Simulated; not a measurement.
# LiHS: the cost of one run

Computed with an electronic-structure code (DFT PBEsol, scalar-relativistic, plane waves, PAW, unless a step's input says otherwise).

## Step 1: Starting point

It takes space group Pnma (No. 62, orthorhombic). Conventional cell: a = 6.548 Å, b = 3.908 Å, c = 7.473 Å, α = 90.00°, β = 90.00°, γ = 90.00°. Around Li (site symmetry m) lie 5 H at 2.74 to 2.82 Å and 6 S at 2.95 to 3.08 Å. H (site symmetry m) is surrounded by 4 S at 2.46 to 2.51 Å and 5 Li at 2.74 to 2.82 Å. Around S (site symmetry m) lie 4 H at 2.46 to 2.51 Å and 2 S at 2.85 Å and 6 Li at 2.95 to 3.08 Å.

Coordinates:

```cif
data_structure
_symmetry_space_group_name_H-M 'P 1'
_symmetry_Int_Tables_number 1
_cell_length_a 6.5479
_cell_length_b 3.9082
_cell_length_c 7.4732
_cell_angle_alpha 90.000
_cell_angle_beta 90.000
_cell_angle_gamma 90.000
_cell_volume 191.25
loop_
_atom_site_label
_atom_site_type_symbol
_atom_site_fract_x
_atom_site_fract_y
_atom_site_fract_z
_atom_site_occupancy
Li1 Li 0.02120 0.25000 0.81970 1
Li2 Li 0.97880 0.75000 0.18030 1
Li3 Li 0.52120 0.25000 0.68030 1
Li4 Li 0.47880 0.75000 0.31970 1
H1 H 0.76510 0.25000 0.37710 1
H2 H 0.23490 0.75000 0.62290 1
H3 H 0.26510 0.25000 0.12290 1
H4 H 0.73490 0.75000 0.87710 1
S1 S 0.14200 0.25000 0.43910 1
S2 S 0.85800 0.75000 0.56090 1
S3 S 0.64200 0.25000 0.06090 1
S4 S 0.35800 0.75000 0.93910 1
```

This is candidate A: TiSiNi type (Pnma, No. 62).

(A quick probe on a coarse mesh, which set the mesh and smearing, is not shown.)

## Step 3: Coarse relaxation (candidate A)

input.yaml reads:

```yaml
crystal:
  lattice:
    - [6.5478909882, 0.0, 0.0]
    - [0.0, 3.908244478, 0.0]
    - [0.0, 0.0, 7.4732475817]
  atoms:
    - { symbol: Li, position: [0.0212, 0.25, 0.8197] }
    - { symbol: Li, position: [0.9788, 0.75, 0.1803] }
    - { symbol: Li, position: [0.5212, 0.25, 0.6803] }
    - { symbol: Li, position: [0.4788, 0.75, 0.3197] }
    - { symbol: H, position: [0.7651, 0.25, 0.3771] }
    - { symbol: H, position: [0.2349, 0.75, 0.6229] }
    - { symbol: H, position: [0.2651, 0.25, 0.1229] }
    - { symbol: H, position: [0.7349, 0.75, 0.8771] }
    - { symbol: S, position: [0.142, 0.25, 0.4391] }
    - { symbol: S, position: [0.858, 0.75, 0.5609] }
    - { symbol: S, position: [0.642, 0.25, 0.0609] }
    - { symbol: S, position: [0.358, 0.75, 0.9391] }
basis:
  ecutwfc: 420
kpoints:
  mp_grid: { grid: [4, 4, 4] }
hamiltonian:
  xc: pbesol
scf:
  occupations: { method: gaussian, width: 0.1 }
  lower_state_search: "off"
output:
  forces: true
  stress: true
  eigenvalues: true
relax:
  adjacent_minimum: "off"
  f_tol: 0.04
  max_steps: 70
  cell: { stress_tol: 0.4 }
```

On the command line:

```
dft run input.yaml --threads 1 --pin off --max-ram 2560MiB --backend cpu --events-out ev --progress --plain --runs-dir out
```

What time and memory should one allow on 1 thread of Arm Neoverse V2, shared host?

About 2.6 min, with a peak of 0.45 GiB.
